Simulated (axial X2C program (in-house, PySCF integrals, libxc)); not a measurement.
# TeBr⁺: EOM-EE-CCSD levels

Wanted for TeBr⁺: EOM-EE-CCSD levels, at the two-component level.

Method: two-component X2C with atomic mean-field terms, Te dyall-acv3z, Br dyall-acv3z; program: an in-house X2C program for linear molecules on PySCF integrals.

All values are calculated.

**1. Input**

Contents of task.json:

```json
{
 "zs": [
  52,
  35
 ],
 "q": 1,
 "bas": [
  "dyall-acv3z",
  "dyall-acv3z"
 ],
 "r0": 2.5,
 "eom": "ee",
 "thr": -1.0,
 "nmax": 88
}
```

Keys: zs atomic numbers; q charge; bas basis sets; r0 starting distance in Å; eom kind of EOM run; thr threshold in hartree for freezing inner shells (an s shell follows its p shell); nmax most natural virtual spinors.

On the command line:

```
python soeom.py task.json out
```

Nuclei are Gaussian, cores are contracted, and the Gaunt term is on.

**2. EOM-EE-CCSD at 2.379 Å**

Reference: the closed shell TeBr⁺; 12 electrons correlated, 88 virtual spinors; roots sought by Ω: 0: 5, 1: 4, 2: 3, 3: 1.

Output:

```text
two-component X2C + atomic mean field  HF
basis functions 258  fitting functions 1332  grid points 5803
iter        total energy     max residual
   1      -9391.383217232     3.98e-01
   2      -9391.416830497     8.03e-03
   3      -9391.418424828     2.33e-02
   4      -9391.419035553     5.17e-03
   5      -9391.419196722     2.30e-03
   6      -9391.419230672     1.55e-03
   7      -9391.419235249     2.68e-04
   8      -9391.419235862     8.14e-05
   9      -9391.419235933     5.38e-05
  10      -9391.419235953     1.19e-05
  11      -9391.419235957     9.76e-06
  12      -9391.419235958     2.68e-06
  13      -9391.419235958     6.55e-07
converged
one-electron -13718.03500398  Coulomb 4192.45396344  exact exchange -265.63568478  xc functional 0.00000000  nuclear repulsion 404.83502475  atomic mean-field constant -5.03753538
correlated 12  virtual 330  natural virtual 88  E(MP2) -0.273068350  MP2 remainder -0.035144284
iter   CCSD correlation   residual
   1     -0.256461622   1.58e-01
   2     -0.265494595   8.61e-02
   3     -0.270071193   5.63e-02
   4     -0.270933957   3.30e-02
   5     -0.271469475   1.46e-02
   6     -0.271561946   6.57e-03
   7     -0.271581509   3.13e-03
   8     -0.271604173   1.52e-03
   9     -0.271589333   6.82e-04
  10     -0.271594280   2.95e-04
  11     -0.271591715   1.22e-04
  12     -0.271593342   5.36e-05
  13     -0.271593547   2.33e-05
  14     -0.271593527   9.67e-06
(T) -0.014351762  T1 0.0343  D1 0.0798  max T2 0.215
EOM-EE-CCSD roots
2*Omega      energy/Eh   energy/eV  one-particle weight
    0       0.10553687      2.8718      0.917
    0       0.11401520      3.1025      0.388
    0       0.12371514      3.3665      0.933
    0       0.12652512      3.4429      0.783
    0       0.15336972      4.1734      0.528
    2       0.00119822      0.0326      0.958
    2       0.13086088      3.5609      0.907
    2       0.13390216      3.6437      0.916
    2       0.16154742      4.3959      0.915
    4       0.02831736      0.7706      0.952
    4       0.13859376      3.7713      0.890
    4       0.14997288      4.0810      0.936
    6       0.10600950      2.8847      0.919
```

T1 in the output is the amplitude norm over the root of the electron number; divide by √2 for the Lee–Taylor value.

```
 Ω  excitation (eV)                             hole                         particle  singles weight
 1            0.033             75% Te pπ, 13% Br pπ             79% Te pπ, 10% Br pπ            0.96
 2            0.771             70% Te pπ, 18% Br pπ   79% Te pπ, 10% Br pπ, 6% Br dπ            0.95
0⁻            2.872             79% Br pπ, 11% Te pπ   76% Te pπ, 12% Br pπ, 9% Br dπ            0.92
 3            2.885             79% Br pπ, 11% Te pπ   76% Te pπ, 12% Br pπ, 9% Br dπ            0.92
0⁻            3.366             59% Te pπ, 27% Br pπ  42% Te pσ, 24% Br pσ, 15% Te dσ            0.93
0⁺            3.443             60% Te pπ, 28% Br pπ  42% Te pσ, 24% Br pσ, 15% Te dσ            0.78
 1            3.561             76% Br pπ, 16% Te pπ   76% Te pπ, 12% Br pπ, 9% Br dπ            0.91
 1            3.644             58% Te pπ, 29% Br pπ  42% Te pσ, 24% Br pσ, 15% Te dσ            0.92
 2            3.771             69% Br pπ, 22% Te pπ   77% Te pπ, 11% Br pπ, 8% Br dπ            0.89
 2            4.081  45% Br pσ, 37% Te pσ, 11% Te sσ   78% Te pπ, 10% Br pπ, 7% Br dπ            0.94
 1            4.396   48% Br pσ, 37% Te pσ, 8% Te sσ   78% Te pπ, 11% Br pπ, 7% Br dπ            0.91
```

Run time: 26 s. Hardware: 1 thread of AMD EPYC 9R14 (Zen 4), shared host; peak memory 0.78 GiB.

**3. Results**

| quantity | value |
| --- | --- |
| lowest root at 2.379 Å | Ω = 1, 0.033 eV |
| next root | Ω = 2, about 5950 cm⁻¹ higher |
| T1 of the reference | 0.024 |

In words: The lowest root lies 0.03 eV above the closed-shell reference. Errors of 0.1 to 0.3 eV are usual at this size, and roots led by higher excitations are left out, so the list is incomplete, and low states of that kind can be missing. The reference has multireference character, which lowers the reliability.
